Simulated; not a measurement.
# Si13C3: random occupations of a lattice, part 2 of 2

This session takes Si13C3 and sets out to place the elements on a lattice in several ways and compare the relaxed cells.

DFT PBE, scalar-relativistic, plane waves, PAW. The steps go on from the part before.

## (4) The final cell at tighter settings

Input file input.yaml:

```yaml
crystal:
  lattice:
    - [-5.084262, 4.987419, 0.026656]
    - [-5.340932, -0.230014, 5.340822]
    - [-0.027348, 4.986727, 5.083459]
  atoms:
    - { symbol: C, position: [0.0045083185, 0.9012862481, 0.0057554215] }
    - { symbol: C, position: [0.8951485581, 0.8654863403, 0.8963360949] }
    - { symbol: C, position: [0.8495910717, 0.4849695424, 0.8511056009] }
    - { symbol: Si, position: [0.5364919799, 0.9841150653, 0.9780000277] }
    - { symbol: Si, position: [0.9776231224, 0.5396440025, 0.9788910488] }
    - { symbol: Si, position: [0.9770168776, 0.9839768338, 0.5374826258] }
    - { symbol: Si, position: [0.5426128158, 0.5103463796, 0.9778931461] }
    - { symbol: Si, position: [0.4906513041, 0.0103093667, 0.4915557806] }
    - { symbol: Si, position: [0.9764230914, 0.5102806395, 0.5440935048] }
    - { symbol: Si, position: [0.5000554843, 0.5063780997, 0.500456098] }
    - { symbol: Si, position: [0.8833557396, 0.8763283796, 0.3239894506] }
    - { symbol: Si, position: [0.3683692981, 0.873723671, 0.3697948546] }
    - { symbol: Si, position: [0.8888070424, 0.3628086353, 0.3890141641] }
    - { symbol: Si, position: [0.3711499935, 0.3813539468, 0.3726306674] }
    - { symbol: Si, position: [0.3226369546, 0.876439829, 0.8846160384] }
    - { symbol: Si, position: [0.3877737316, 0.363259063, 0.8892465319] }
basis:
  ecutwfc: 420
kpoints:
  mp_grid: { grid: [6, 6, 6] }
hamiltonian:
  xc: pbe
scf:
  occupations: { method: gaussian, width: 0.1 }
  n_extra_bands: 8
output:
  forces: true
  stress: true
  eigenvalues: true
  populations: true
  dos:
    method: { smearing: { sigma: 0.1, scheme: gaussian } }
    projected: true
    de: 0.02
  write_density: true
  write_potential: true
  elf: true
  volumetric_format: npy
```

Launch:

```console
dft run input.yaml --threads 4 --pin off --max-ram 9216MiB --backend cpu --events-out ev --progress --plain --runs-dir out
```

The log of the run:

```text
Warning: RAYON_NUM_THREADS=4 ignored (pool sized by the plan → 4); use --threads N
scf.n_extra_bands = 8 over 32 filled bands (N_el = 64.0): the run solves 40 bands
Engine: dft, x86_64-unknown-linux-gnu
Pseudopotentials: kind: paw
Pseudopotential: C, paw, valence charge 4, recommended cutoff 420 eV (normal), C.paw
Pseudopotential: Si, paw, valence charge 4, recommended cutoff 420 eV (normal), Si.paw
Functional definition: PBE
  parameter kappa = 0.804
  parameter beta = 0.06672455060314922
  exchange = pbe_x(kappa = kappa, mu = beta*pi^2/3)
  correlation = pbe_c(beta = beta)
Crystal: 16 atoms, lattice volume = 275.327 Å³
Basis set: ecut = 420 eV, 5369 PW (Γ), exchange–correlation on 96×108×96 points (8 copies of the dense FFT grid, shifted against one another)
Bands: 40, of which v1, the nominal top of the filled ones, is band 32 counted from 1 (31 counted from 0)
Symmetry: 1 space group operations
Space group: P1 (ITA 1), of the structure as read, at distance tolerance 6.5e-5 Å
k-points: 112 of 216 (time reversal used)
Non-local potential: C, projectors of the file, l = 0: 2, l = 1: 2, l = 2: 1
Non-local potential: Si, projectors of the file, l = 0: 2, l = 1: 2, l = 2: 2
PAW form: soft (Blöchl's): semilocal exchange-correlation on the pseudo side does not see the compensation charge
PAW one-centre angular grid: C, 110 points (default); XC on 64 Gauss nodes
PAW one-centre angular grid: Si, 110 points (default); XC on 64 Gauss nodes
Initial density: superposition of atomic densities (neutral atoms: chi_scale 0, normalization atom), corrected by the library's trained network
Initial wavefunctions: pseudopotential atomic-orbital guess
Functional: x = pbe(κ = 0.804, μ = 0.2195149727645171), c = pbe(β = 0.06672455060314922)
SCF iter   1: F=—  HF=-9012.145816 eV  |F-HF|=—  |Δ(HF+E_count)|=         —  Δρ=7.15e-3  dr2=3.42e-1  ethr=1.77e-3  ⟨swp⟩=8.0  Hψ=23882  notcnv=0
preconditioner: auto → Kerker (q_TF=auto, 2.139 Å⁻¹)  [metal: Δε(μ)=0.008 eV  Ē_g=7.426 eV  σ=0.100 eV  W_gap=0.04  n_scr=54 (ndim 8)  ℏωp=17.9 eV  f_vac=0.000  D(μ)=4.99/eV (n_scr^D=26)]
SCF iter   2: F=—  HF=-9012.111577 eV  |F-HF|=—  |Δ(HF+E_count)|=   3.42e-2  Δρ=3.09e-3  dr2=8.38e-2  ethr=5.35e-4  ⟨swp⟩=1.0  Hψ=5376  notcnv=0
SCF iter   3: F=—  HF=-9012.099479 eV  |F-HF|=—  |Δ(HF+E_count)|=   1.21e-2  Δρ=8.39e-4  dr2=4.72e-3  ethr=1.31e-4  ⟨swp⟩=2.1  Hψ=5985  notcnv=0
SCF iter   4: F=—  HF=-9012.099060 eV  |F-HF|=—  |Δ(HF+E_count)|=   4.18e-4  Δρ=2.26e-4  dr2=3.74e-4  ethr=7.37e-6  ⟨swp⟩=2.5  Hψ=7652  notcnv=0
SCF iter   5: F=—  HF=-9012.099113 eV  |F-HF|=—  |Δ(HF+E_count)|=   5.21e-5  Δρ=8.33e-5  dr2=5.88e-5  ethr=5.85e-7  ⟨swp⟩=2.6  Hψ=7551  notcnv=0
SCF iter   6: F=—  HF=-9012.099088 eV  |F-HF|=—  |Δ(HF+E_count)|=   2.50e-5  Δρ=3.29e-5  dr2=6.10e-6  ethr=9.19e-8  ⟨swp⟩=2.2  Hψ=7145  notcnv=0  defer=36
SCF iter   7: F=—  HF=-9012.099089 eV  |F-HF|=—  |Δ(HF+E_count)|=   1.59e-6  Δρ=1.12e-5  dr2=7.56e-7  ethr=9.54e-9  ⟨swp⟩=2.1  Hψ=7894  notcnv=0  defer=36
SCF iter   8: F=-9012.099089 eV  HF=-9012.099089 eV  |F-HF|=6.85e-9  |Δ(HF+E_count)|=   2.94e-7  Δρ=2.58e-6  dr2=3.62e-8  ethr=1.56e-10  ⟨swp⟩=17.7  Hψ=39050  notcnv=0
SCF 1 converged in 8 iterations: F = -9012.099089 eV  dr2 = 3.62e-8
SCF converged after 8 iterations
Free energy (F): -9012.099089 eV
Harris-Foulkes:  -9012.099089 eV  (|F-HF|=6.85e-9)
Internal energy: -9012.071101 eV  (E = F + TS)
E sigma→0 (E₀):  -9012.085095 eV
Entropy (-TS):   -0.027988 eV (-1.749 meV/atom)
Fermi energy:    6.633758 eV
--- Per-component energies (eV) ---
  E_band       = 72.323119
  E_kinetic    = 788.247928
  E_local      = -791.978036  (includes V_loc(G=0)·N_el)
  E_nonlocal   = 416.787737
  E_hartree    = 246.907161
  E_xc         = -860.301913
  E_vxc        = -784.609138  (∫ρ·V_xc dr)
  E_paw        = -6962.073213  (= ΣΔE_a)
  E_vpaw       = -49.939235  (= ΣTr[D̂ρ^β])
  E_aug_tail   = 0.000098  (compensation charges beyond the density's cutoff)
  E_ewald      = -1849.660864
  E_smearing   = -0.027988  (= −TS)
  E_closure    = 0.000000  (closes the sum)
  Σ components = -9012.099089   (vs F -9012.099089, Δ=0.00e0)
--- Forces (eV/Å), atoms counted from 1 ---
  atom   1  C     -0.03968767    -0.09937414     0.03599564
  atom   2  C      0.14989251     0.09745786    -0.14829008
  atom   3  C      0.03707346    -0.12444916    -0.03430267
  atom   4  Si    -0.16781771     0.03487868    -0.02131913
  atom   5  Si    -0.15979786     0.26604557     0.15245767
  atom   6  Si     0.04269617     0.03706624     0.17983153
  atom   7  Si    -0.09323809    -0.00226742    -0.08201734
  atom   8  Si    -0.18171711     0.10183489     0.20218928
  atom   9  Si     0.07013482     0.00938099     0.09987644
  atom  10  Si    -0.12809941     0.34759400     0.12900461
  atom  11  Si    -0.08105381     0.03165769    -0.11932222
  atom  12  Si     0.14961361    -0.11962206    -0.18087718
  atom  13  Si    -0.00833223    -0.30934595    -0.12798248
  atom  14  Si     0.17063082    -0.01372619    -0.17056672
  atom  15  Si     0.10919206     0.02902780     0.07278235
  atom  16  Si     0.13048302    -0.28618472     0.01256821
  max |Σ_I F_I| component: 2.79e-5 eV/Å
--- Stress (GPa, compression-positive) ---
        0.395967      -0.367731      -0.355319
       -0.367731      -0.381495       0.353080
       -0.355319       0.353081       0.389339
  P = ⅓ Tr σ = 0.1346 GPa (1.346 kbar)
--- Band table (eV; the first three rows and the last of 112) ---
  k-point 0: bands = ["-7.6756", "-5.8702", "-4.3674", "-3.9424", "-2.8618", "-2.7159", "-1.8795", "-1.4957", "-1.4075", "-1.2496", "-0.9666", "-0.8651", "-0.8326", "-0.4682", "-0.3110", "1.9223", "2.7960", "2.9276", "3.2955", "3.5699", "4.0773", "4.1568", "4.4572", "4.9297", "5.2656", "5.5261", "5.5893", "5.7793", "5.9872", "6.2368", "6.6583", "7.1005", "7.2513", "7.2921", "7.5285", "7.6086", "7.8478", "8.0021", "8.3560", "8.6433"]
  k-point 1: bands = ["-7.6515", "-5.8538", "-4.4633", "-3.9280", "-3.0582", "-2.7303", "-2.1549", "-1.8599", "-1.4685", "-1.0726", "-0.7206", "-0.5280", "-0.3739", "-0.1549", "0.0479", "1.8382", "2.4478", "2.9052", "3.1327", "3.4774", "3.8728", "4.0397", "4.2030", "4.8063", "5.0315", "5.2685", "5.5016", "5.6660", "5.7880", "6.0151", "6.4739", "6.7961", "7.1104", "7.2579", "7.5920", "7.8622", "8.2468", "8.4321", "8.6974", "8.9103"]
  k-point 2: bands = ["-7.6012", "-5.8077", "-4.6919", "-3.8869", "-3.1932", "-2.9070", "-2.4867", "-2.3268", "-1.2796", "-0.7365", "-0.2886", "0.0376", "0.1709", "0.2586", "0.9238", "1.6521", "2.1220", "2.5747", "2.8844", "3.0836", "3.6156", "3.7246", "4.0073", "4.2302", "4.4751", "4.6733", "5.0773", "5.3977", "5.5507", "5.6432", "6.2174", "6.8618", "6.9280", "7.4723", "7.8222", "8.2241", "8.5660", "8.7945", "9.0841", "9.1707"]
  k-point 111: bands = ["-7.5535", "-5.9479", "-4.5673", "-3.9130", "-3.1495", "-2.8496", "-2.7979", "-2.4425", "-1.4274", "-0.2830", "-0.1209", "0.0783", "0.4222", "0.4295", "1.1194", "1.6872", "2.2063", "2.7951", "2.8187", "3.0322", "3.1809", "3.2953", "3.7320", "3.9864", "4.3114", "4.6709", "4.7738", "4.8718", "5.5086", "5.5514", "6.4559", "6.5870", "6.9821", "7.4796", "8.3212", "8.3651", "8.8319", "8.8475", "8.8811", "9.0623"]
--- Löwdin populations: 16 sites ---
  site symbol       q [e]
     0      C      4.4406
     1      C      4.4546
     2      C      4.8742
     3     Si      3.7636
     4     Si      3.3993
     5     Si      3.7637
     6     Si      3.6238
     7     Si      3.9691
     8     Si      3.6237
     9     Si      3.9521
    10     Si      3.7106
    11     Si      3.9833
    12     Si      4.0129
    13     Si      3.9884
    14     Si      3.7106
    15     Si      4.0128
  spilling = 0.011201 (of n_electrons = 64.000000)
```

Run time: 22 s. Hardware: 4 threads of Intel Xeon 6975P-C (Granite Rapids), shared host; peak memory 1.2 GiB.

Site by site:

```
atom  Löwdin electrons
  C1              4.44
  C2              4.45
  C3              4.87
 Si4              3.76
 Si5              3.40
 Si6              3.76
 Si7              3.62
 Si8              3.97
 Si9              3.62
Si10              3.95
Si11              3.71
Si12              3.98
Si13              4.01
Si14              3.99
Si15              3.71
Si16              4.01
```

The Löwdin counts miss 0.72 of the 64 electrons, which the atomic orbitals do not span, so they are no charges.

From dos.tsv and pdos.tsv, broadened by 0.1 eV: states an atom by window (eV from the Fermi level), up to where the solved bands end:

```
from  to  total  Si 3p   C 2p  Si 3s   C 2s
  -8  -7  0.290  0.106  0.051  0.121  0.010
  -7  -6  0.311  0.136  0.054  0.112  0.007
  -6  -5  0.234  0.110  0.053  0.062  0.007
  -5  -4  0.384  0.230  0.108  0.038  0.005
  -4  -3  0.488  0.343  0.094  0.044  0.003
  -3  -2  0.476  0.372  0.064  0.031  0.002
  -2  -1  0.452  0.356  0.062  0.023  0.003
  -1   0  0.327  0.225  0.069  0.017  0.005
   0   1  0.186  0.097  0.050  0.020  0.008
```

The projections are the largest ones alone and need not add up to the total; deeper states lie under the table's range.

The maps below are laid out on this run's own conventional cell (a, b, c = 12.318, 7.151, 7.557 Å).

Density in a lattice plane of the grid's cell (edges 12.32 and 7.56 Å, at 0.000 of the third edge), which holds C and Si.

Values in e/Å³, 8 rows by 12 columns:
```
1.69 1.77 0.75 0.07 0.06 0.27 0.37 0.41 0.21 0.11 0.07 0.56
0.37 0.94 0.12 0.06 0.06 0.07 0.18 0.55 0.19 0.04 0.08 0.30
0.33 0.34 0.44 0.28 0.06 0.06 0.41 0.43 0.11 0.08 0.04 0.06
0.11 0.97 1.71 0.27 0.06 0.29 0.05 0.53 0.32 0.18 0.04 0.23
0.21 0.64 0.38 0.06 0.11 0.34 0.40 0.35 0.24 0.09 0.08 0.24
0.04 0.06 0.03 0.03 0.08 0.08 0.19 0.55 0.18 0.04 0.06 0.04
0.04 0.06 0.04 0.06 0.06 0.05 0.38 0.43 0.11 0.07 0.03 0.02
0.73 0.49 0.44 0.17 0.06 0.22 0.06 0.55 0.33 0.20 0.04 0.09
```
Columns run along the first of these edges and rows up along the second, over one cell in 12 and 8 even steps from the bottom left corner. Atoms in the plane (fractional): C at (0.99, 0.90), C at (0.10, 0.87), C at (0.15, 0.48), Si at (0.02, 0.54), Si at (0.51, 0.01), Si at (0.50, 0.51), Si at (0.63, 0.87), Si at (0.63, 0.38).

ELF in the same plane.

Ten even steps from ' ' (0.01) to '@' (0.94):
```
  ##%%--##==..    --**--==@@@@--::**==    ..++**
##%%::++++        --====**##------==..    --##++
++%%@@**..          ....++%%@@%%==        --**++
**@@##==++++==..      --%%@@@@**..        ......
::::++@@####**::    ::++++++****------..    ..--
::==@@++  ##==    ::++::++++@@##==**++..  ..++++
--%%%%**##++..  ..++**--**@@%%--::**--  ..==**++
--##%%##==      ::====++####::--====    ..----::
..--::..        ......::++%%@@%%++..            
                      ::%%@@@@##::              
--++++::........    ..++++==++##==--::..      ..
######****++::..  ..++--++==@@%%==++++..    ..++
```
Columns run along the first of these edges and rows up along the second, over one cell in 24 and 12 even steps from the bottom left corner. Atoms in the plane (fractional): C at (0.99, 0.90), C at (0.10, 0.87), C at (0.15, 0.48), Si at (0.02, 0.54), Si at (0.51, 0.01), Si at (0.50, 0.51), Si at (0.63, 0.87), Si at (0.63, 0.38).

Both are smooth fields of the valence electrons: close to the nuclei they are not physical.

Outside the cores ELF peaks at 0.95 on the Si–Si line, 1.1 Å from Si; 0.92 on the C–Si line, 0.9 Å from C; 0.91 on the C–C line, 0.7 Å from C.

In this step's main run the largest force is 0.39 eV/Å and the pressure 0.1 GPa.

Local order, counting as bonded all pairs within 1.2 times the summed covalent radii:

```
atom → neighbour  mean count  mean length (Å)  spread (Å)
           C → C        0.67             1.52        0.00
          C → Si        2.67             1.96        0.11
          Si → C        0.62             1.96        0.11
         Si → Si        3.38             2.34        0.06
```

Coordination numbers: C 3-fold × 2, 4-fold × 1; Si 4-fold × 13.

Angles between such bonds (mean ± spread): 114 ± 9° at C, 109 ± 9° at Si.

* formation energy from the elements (eV/atom): 0.392
* volume (Å³/atom): 17.21
* gap on the mesh (eV): 0.00
* mean shift from the ideal sites (Å): 0.33

## (5) Outcome

This closing draws on all 2 parts.

```
                                                                                                         quantity                                                                                                                                    value
elements placed on the diamond lattice at random (not at rest: largest force 0.59 eV/Å) (run before this session)  formation energy from the elements 0.287 eV/atom; volume 16.97 Å³/atom; gap on the mesh 0.00 eV; mean shift from the ideal sites 0.25 Å
                          elements placed on the diamond lattice with unlike neighbours (run before this session)  formation energy from the elements 0.294 eV/atom; volume 16.36 Å³/atom; gap on the mesh 0.00 eV; mean shift from the ideal sites 0.17 Å
               elements placed on the diamond lattice with like neighbours (not at rest: largest force 0.39 eV/Å)  formation energy from the elements 0.392 eV/atom; volume 17.21 Å³/atom; gap on the mesh 0.00 eV; mean shift from the ideal sites 0.33 Å
```

In words: The lowest occupation, by 105.2 meV/atom over the highest, is the one placed at random. Against the elements the formation energy is +0.29 eV/atom at best, so these arrangements lie above the separate elements at zero temperature; an ordered compound of this composition may still lie lower. Each cell is a single random draw in a small box, so another draw would give other numbers.
